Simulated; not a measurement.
# ClF3H2Si: reaction (ligand exchange)

How high is the barrier for the reaction (ligand exchange)? Relax the two ends, then run a nudged elastic band between them. Meant to form: Si1–Cl6, H7–H2; to break: Si1–H2, H7–Cl6. The start is a guess near the saddle point, from which both ends are pulled out.

All numbers below are computed with an electronic-structure code (RHF/def2-SVP).

**1. Starting point**

Bond lengths: Si1–F3 1.590 Å, Si1–F4 1.589 Å, Si1–F5 1.589 Å, Si1–Cl6 2.430 Å. Angles: F3–Si1–F4 109.5°, F3–Si1–F5 109.5°, F3–Si1–Cl6 178.9°, F4–Si1–F5 109.5°, F4–Si1–Cl6 70.0°, F5–Si1–Cl6 70.0°.

Structure file:

```xyz
7

Si    0.0000    0.0000    0.0000
H     0.0000    0.0000    1.8100
F     1.4994    0.0000   -0.5295
F    -0.7489    1.2974   -0.5295
F    -0.7489   -1.2974   -0.5295
Cl   -2.3060    0.0000    0.7662
H    -0.9541    0.0000    1.8716
```

**2. Pulling towards end A**

Springs on the bonds that form and break draw the guess towards this end; the thresholds are loose.

File input.yaml:

```yaml
crystal:
  periodic: [false, false, false]
  atoms:
    - { symbol: Si, position_ang: [0.0, 0.0, 0.0] }
    - { symbol: H, position_ang: [0.0, 0.0, 1.81] }
    - { symbol: F, position_ang: [1.4994, 0.0, -0.5295] }
    - { symbol: F, position_ang: [-0.7489, 1.2974, -0.5295] }
    - { symbol: F, position_ang: [-0.7489, -1.2974, -0.5295] }
    - { symbol: Cl, position_ang: [-2.306, 0.0, 0.7662] }
    - { symbol: H, position_ang: [-0.9541, 0.0, 1.8716] }
basis:
  gaussian: { orbitals: def2-SVP }
hamiltonian:
  xc: hf
relax:
  f_tol: 0.15
  max_steps: 25
  restrain:
    - { distance: [0, 5], at: 3.33, k: 30.0 }
    - { distance: [6, 1], at: 1.86, k: 30.0 }
    - { distance: [0, 1], at: 1.46, k: 30.0 }
    - { distance: [6, 5], at: 1.37, k: 30.0 }
```

Started as:

```bash
dft run input.yaml --threads 1 --pin off --max-ram 2048MiB --backend cpu --events-out ev --progress --plain --runs-dir out
```

Output:

```text
Warning: RAYON_NUM_THREADS=1 ignored (pool sized by the plan → 1); use --threads N
The last accepted step is kept in <dir> (removed where the run ends without a failure and the disk answers)
Engine: dft, x86_64-unknown-linux-gnu
Functional definition: HF
  exchange = exact_x
  correlation = 0
867 factors; integrals over basis functions are off by at most 4.2e-4 eV
mean field evaluation 1: about -28498.7371 eV, gradient 4.3e1 eV
mean field evaluation 2: about -28498.7844 eV, gradient 4.3e1 eV
mean field evaluation 4: about -28502.5107 eV, gradient 2.2e0 eV
mean field evaluation 8: about -28502.5331 eV, gradient 8.9e-4 eV
mean field -28502.53310051 eV, -1047.4487717328 hartree, gradient 1.7e-5 eV, S^2 0.000000; 0 other end points of the search recorded, 0 dependent functions left out
the calculation of the forces begins
reference -28502.53310051 eV, -1047.4487717328 hartree; 30, 30 occupied and 58, 58 virtual orbitals, 867 factors
relax step   1: F+E_penalty+E_count = -28502.53310051 eV  Δ(F+E_penalty+E_count) = +0.000e0 eV  max|allowed force component| = 4.025e0 eV/Å  E_restraint = 28.36847214 eV  max|allowed force component, restraints' pulls added| = 3.760e1 eV/Å  Δτ_max = 0.0000 Å  (36 SCF iters, accepted)
  distance Si 0 - Cl 5 = 2.4300 Å
  distance H 6 - H 1 = 0.9561 Å
  distance Si 0 - H 1 = 1.8100 Å
  distance H 6 - Cl 5 = 1.7463 Å
these checks for a lower state are left out or cut short: starts, cluster_reference, orbital_swaps, neighbouring_geometries, increment
868 factors; integrals over basis functions are off by at most 4.0e-4 eV
mean field evaluation 16: about -28504.1676 eV, gradient 3.1e-2 eV
mean field -28504.16758206 eV, -1047.5088378221 hartree, gradient 7.0e-5 eV, S^2 0.000000; 0 other end points of the search recorded, 0 dependent functions left out
the calculation of the forces begins
reference -28504.16758206 eV, -1047.5088378221 hartree; 30, 30 occupied and 58, 58 virtual orbitals, 868 factors
relax step   2: F+E_penalty+E_count = -28504.16758206 eV  Δ(F+E_penalty+E_count) = -1.634e0 eV  max|allowed force component| = 4.132e0 eV/Å  E_restraint = 13.16815323 eV  max|allowed force component, restraints' pulls added| = 2.657e1 eV/Å  Δτ_max = 0.1950 Å  (30 SCF iters, accepted)
  distance Si 0 - Cl 5 = 2.6649 Å
  distance H 6 - H 1 = 1.2931 Å
  distance Si 0 - H 1 = 1.7076 Å
  distance H 6 - Cl 5 = 1.5999 Å
these checks for a lower state are left out or cut short: starts, cluster_reference, orbital_swaps, neighbouring_geometries, increment
867 factors; integrals over basis functions are off by at most 1.1e-3 eV
mean field -28505.50300345 eV, -1047.5579136530 hartree, gradient 3.6e-5 eV, S^2 0.000000; 0 other end points of the search recorded, 0 dependent functions left out
the calculation of the forces begins
reference -28505.50300345 eV, -1047.5579136530 hartree; 30, 30 occupied and 58, 58 virtual orbitals, 867 factors
relax step   3: F+E_penalty+E_count = -28505.50300345 eV  Δ(F+E_penalty+E_count) = -1.335e0 eV  max|allowed force component| = 5.850e0 eV/Å  E_restraint = 4.34360629 eV  max|allowed force component, restraints' pulls added| = 1.355e1 eV/Å  Δτ_max = 0.1948 Å  (29 SCF iters, accepted)
  distance Si 0 - Cl 5 = 2.8848 Å
  distance H 6 - H 1 = 1.5969 Å
  distance Si 0 - H 1 = 1.5899 Å
  distance H 6 - Cl 5 = 1.4426 Å
these checks for a lower state are left out or cut short: starts, cluster_reference, orbital_swaps, neighbouring_geometries, increment
867 factors; integrals over basis functions are off by at most 9.3e-4 eV
mean field evaluation 32: about -28506.4186 eV, gradient 9.4e-6 eV
mean field -28506.41859314 eV, -1047.5915609533 hartree, gradient 9.5e-6 eV, S^2 0.000000; 0 other end points of the search recorded, 0 dependent functions left out
the calculation of the forces begins
reference -28506.41859314 eV, -1047.5915609533 hartree; 30, 30 occupied and 58, 58 virtual orbitals, 867 factors
relax step   4: F+E_penalty+E_count = -28506.41859314 eV  Δ(F+E_penalty+E_count) = -9.156e-1 eV  max|allowed force component| = 5.866e0 eV/Å  E_restraint = 0.55751788 eV  max|allowed force component, restraints' pulls added| = 4.578e0 eV/Å  Δτ_max = 0.1968 Å  (28 SCF iters, accepted)
  distance Si 0 - Cl 5 = 3.1436 Å
  distance H 6 - H 1 = 1.8215 Å
  distance Si 0 - H 1 = 1.4810 Å
  distance H 6 - Cl 5 = 1.3473 Å
these checks for a lower state are left out or cut short: starts, cluster_reference, orbital_swaps, neighbouring_geometries, increment
867 factors; integrals over basis functions are off by at most 1.0e-3 eV
mean field -28506.89185226 eV, -1047.6089529052 hartree, gradient 2.4e-5 eV, S^2 0.000000; 0 other end points of the search recorded, 0 dependent functions left out
the calculation of the forces begins
reference -28506.89185226 eV, -1047.6089529052 hartree; 30, 30 occupied and 58, 58 virtual orbitals, 867 factors
relax step   5: F+E_penalty+E_count = -28506.89185226 eV  Δ(F+E_penalty+E_count) = -4.733e-1 eV  max|allowed force component| = 3.256e0 eV/Å  E_restraint = 0.03137229 eV  max|allowed force component, restraints' pulls added| = 3.168e0 eV/Å  Δτ_max = 0.1956 Å  (26 SCF iters, accepted)
  distance Si 0 - Cl 5 = 3.3268 Å
  distance H 6 - H 1 = 1.8720 Å
  distance Si 0 - H 1 = 1.4642 Å
  distance H 6 - Cl 5 = 1.3262 Å
these checks for a lower state are left out or cut short: starts, cluster_reference, orbital_swaps, neighbouring_geometries, increment
867 factors; integrals over basis functions are off by at most 1.0e-3 eV
mean field -28507.05842108 eV, -1047.6150741966 hartree, gradient 2.8e-5 eV, S^2 0.000000; 0 other end points of the search recorded, 0 dependent functions left out
the calculation of the forces begins
reference -28507.05842108 eV, -1047.6150741966 hartree; 30, 30 occupied and 58, 58 virtual orbitals, 867 factors
relax step   6: F+E_penalty+E_count = -28507.05842108 eV  Δ(F+E_penalty+E_count) = -1.666e-1 eV  max|allowed force component| = 1.901e0 eV/Å  E_restraint = 0.04994167 eV  max|allowed force component, restraints' pulls added| = 1.276e0 eV/Å  Δτ_max = 0.1983 Å  (32 SCF iters, accepted)
  distance Si 0 - Cl 5 = 3.3478 Å
  distance H 6 - H 1 = 1.8967 Å
  distance Si 0 - H 1 = 1.4544 Å
  distance H 6 - Cl 5 = 1.3296 Å
these checks for a lower state are left out or cut short: starts, cluster_reference, orbital_swaps, neighbouring_geometries, increment
867 factors; integrals over basis functions are off by at most 9.9e-4 eV
mean field -28507.07167825 eV, -1047.6155613885 hartree, gradient 2.7e-5 eV, S^2 0.000000; 0 other end points of the search recorded, 0 dependent functions left out
the calculation of the forces begins
reference -28507.07167825 eV, -1047.6155613885 hartree; 30, 30 occupied and 58, 58 virtual orbitals, 867 factors
relax step   7: F+E_penalty+E_count = -28507.07167825 eV  Δ(F+E_penalty+E_count) = -1.326e-2 eV  max|allowed force component| = 1.914e0 eV/Å  E_restraint = 0.03344931 eV  max|allowed force component, restraints' pulls added| = 7.237e-1 eV/Å  Δτ_max = 0.0408 Å  (33 SCF iters, accepted)
  distance Si 0 - Cl 5 = 3.3450 Å
  distance H 6 - H 1 = 1.8798 Å
  distance Si 0 - H 1 = 1.4552 Å
  distance H 6 - Cl 5 = 1.3301 Å
these checks for a lower state are left out or cut short: starts, cluster_reference, orbital_swaps, neighbouring_geometries, increment
867 factors; integrals over basis functions are off by at most 1.0e-3 eV
mean field evaluation 64: about -28507.0993 eV, gradient 9.8e-6 eV
mean field -28507.09928233 eV, -1047.6165758196 hartree, gradient 2.6e-5 eV, S^2 0.000000; 0 other end points of the search recorded, 0 dependent functions left out
the calculation of the forces begins
reference -28507.09928233 eV, -1047.6165758196 hartree; 30, 30 occupied and 58, 58 virtual orbitals, 867 factors
relax step   8: F+E_penalty+E_count = -28507.09928233 eV  Δ(F+E_penalty+E_count) = -2.760e-2 eV  max|allowed force component| = 1.589e0 eV/Å  E_restraint = 0.04514126 eV  max|allowed force component, restraints' pulls added| = 1.136e-1 eV/Å  Δτ_max = 0.0804 Å  (33 SCF iters, accepted)
  distance Si 0 - Cl 5 = 3.3383 Å
  distance H 6 - H 1 = 1.8723 Å
  distance Si 0 - H 1 = 1.4555 Å
  distance H 6 - Cl 5 = 1.3174 Å
867 factors; integrals over basis functions are off by at most 1.0e-3 eV
mean field -28507.09928233 eV, -1047.6165758196 hartree, gradient 2.6e-5 eV, S^2 0.000000; 1 other end points of the search recorded, 0 dependent functions left out
the calculation of the forces begins
reference -28507.09928233 eV, -1047.6165758196 hartree; 30, 30 occupied and 58, 58 virtual orbitals, 867 factors
Total energy: -28507.09928233 eV, -1047.6165758196 hartree
Atom 0 at     0.200821    -0.000000    -0.108986 Å, force     0.296319     0.000000     0.091810 eV/Å
Atom 1 at     0.041879    -0.000000     1.337812 Å, force     0.356328    -0.000000    -0.347144 eV/Å
Atom 2 at     1.744686    -0.000000    -0.463686 Å, force     0.019538     0.000000    -0.018290 eV/Å
Atom 3 at    -0.430039     1.291531    -0.763308 Å, force    -0.040221    -0.016742    -0.008098 eV/Å
Atom 4 at    -0.430039    -1.291531    -0.763308 Å, force    -0.040221     0.016742    -0.008098 eV/Å
Atom 5 at    -2.748010    -0.000000     1.455808 Å, force     0.997189     0.000000     0.896954 eV/Å
Atom 6 at    -1.637797     0.000000     2.164967 Å, force    -1.588931    -0.000000    -0.607134 eV/Å
Dipole moment:     0.096218     0.000000     0.501228 e Å
```

It took 8.5 s on 1 thread of AMD EPYC 9R45 (Zen 5), shared host; peak memory 0.18 GiB.

Relaxation path:

| step | energy from step 1 (eV) | largest force component (eV/Å) |
| --- | --- | --- |
| 1 | 0.0000 | 4.0255 |
| 2 | -1.6345 | 4.1320 |
| 3 | -2.9699 | 5.8502 |
| 4 | -3.8855 | 5.8658 |
| 5 | -4.3588 | 3.2555 |
| 6 | -4.5253 | 1.9011 |
| 7 | -4.5386 | 1.9140 |
| 8 | -4.5662 | 1.5889 |

Step 1 is the start. Energies and forces in the table leave out the springs, which the log lists apart; the run stops on the force with the springs' pull added.

After: Bond lengths: Si1–H2 1.456 Å, Si1–F3 1.584 Å, Si1–F4 1.579 Å, Si1–F5 1.579 Å, Cl6–H7 1.317 Å. Angles: H2–Si1–F3 109.2°, H2–Si1–F4 111.6°, H2–Si1–F5 111.6°, F3–Si1–F4 107.3°, F3–Si1–F5 107.3°, F4–Si1–F5 109.7°.

Pairs that crossed the distance rule for bonds on the way: came closer Si1–H2, Cl6–H7; moved apart Si1–Cl6.

**3. End point A**

It starts where the restrained run ended.

File input.yaml:

```yaml
crystal:
  periodic: [false, false, false]
  atoms:
    - { symbol: Si, position_ang: [0.200821, 0.0, -0.108986] }
    - { symbol: H, position_ang: [0.041879, 0.0, 1.337812] }
    - { symbol: F, position_ang: [1.744686, 0.0, -0.463686] }
    - { symbol: F, position_ang: [-0.430039, 1.291531, -0.763308] }
    - { symbol: F, position_ang: [-0.430039, -1.291531, -0.763308] }
    - { symbol: Cl, position_ang: [-2.74801, 0.0, 1.455808] }
    - { symbol: H, position_ang: [-1.637797, 0.0, 2.164967] }
basis:
  gaussian: { orbitals: def2-SVP }
hamiltonian:
  xc: hf
relax:
  f_tol: 0.03
  max_steps: 50
output:
  orbitals: {}
```

Started as:

```bash
dft run input.yaml --threads 1 --pin off --max-ram 2048MiB --backend cpu --events-out ev --progress --plain --runs-dir out
```

Output (excerpt; [...] marks lines left out):

```text
Warning: RAYON_NUM_THREADS=1 ignored (pool sized by the plan → 1); use --threads N
[...]
[... 1 set-up line as earlier in the session ...]
[...]
859 factors; integrals over basis functions are off by at most 6.1e-4 eV
[...]
mean field -28507.09923955 eV, -1047.6165742474 hartree, gradient 1.5e-5 eV, S^2 0.000000; 0 other end points of the search recorded, 0 dependent functions left out
[...]
reference -28507.09923955 eV, -1047.6165742474 hartree; 30, 30 occupied and 58, 58 virtual orbitals, 859 factors
[...]
Atom 2 at     1.911935    -0.000000    -0.905609 Å, force    -0.005405    -0.000000     0.001756 eV/Å
Atom 3 at    -0.292446     1.282343    -0.786076 Å, force     0.003700    -0.001725     0.002169 eV/Å
Atom 4 at    -0.292446    -1.282343    -0.786076 Å, force     0.003700     0.001725     0.002169 eV/Å
Atom 5 at    -2.925851    -0.000000     1.575097 Å, force     0.004262    -0.000000     0.020514 eV/Å
Atom 6 at    -2.694392     0.000000     2.826619 Å, force    -0.004063     0.000000    -0.020644 eV/Å
Dipole moment:     0.002370    -0.000000     0.678216 e Å
```

It took 13 s on 1 thread of AMD EPYC 9R45 (Zen 5), shared host; peak memory 0.18 GiB.

Relaxation path:

| step | energy from step 1 (eV) | largest force component (eV/Å) |
| --- | --- | --- |
| 1 | 0.0000 | 1.5889 |
| 2 | -0.1505 | 0.6398 |
| 3 | -0.2002 | 0.3760 |
| 4 | -0.2319 | 0.1491 |
| 5 | -0.2493 | 0.1205 |
| 6 | -0.2592 | 0.1559 |
| 7x | -0.2489 | 0.8901 |
| 8 | -0.2622 | 0.0352 |
| 9 | -0.2625 | 0.2616 |
| 10 | -0.2643 | 0.0196 |
| 11 | -0.2644 | 0.0181 |
| 12 | -0.2644 | 0.0484 |
| 13 | -0.2645 | 0.0206 |

Step 1 is the start. 1 step was tried and not accepted (7; marked x where the table lists them).

After: Bond lengths: Si1–H2 1.447 Å, Si1–F3 1.585 Å, Si1–F4 1.582 Å, Si1–F5 1.582 Å, Cl6–H7 1.273 Å. Angles: H2–Si1–F3 110.3°, H2–Si1–F4 111.6°, H2–Si1–F5 111.6°, F3–Si1–F4 107.4°, F3–Si1–F5 107.4°, F4–Si1–F5 108.3°.

[end of part 1 of 4]
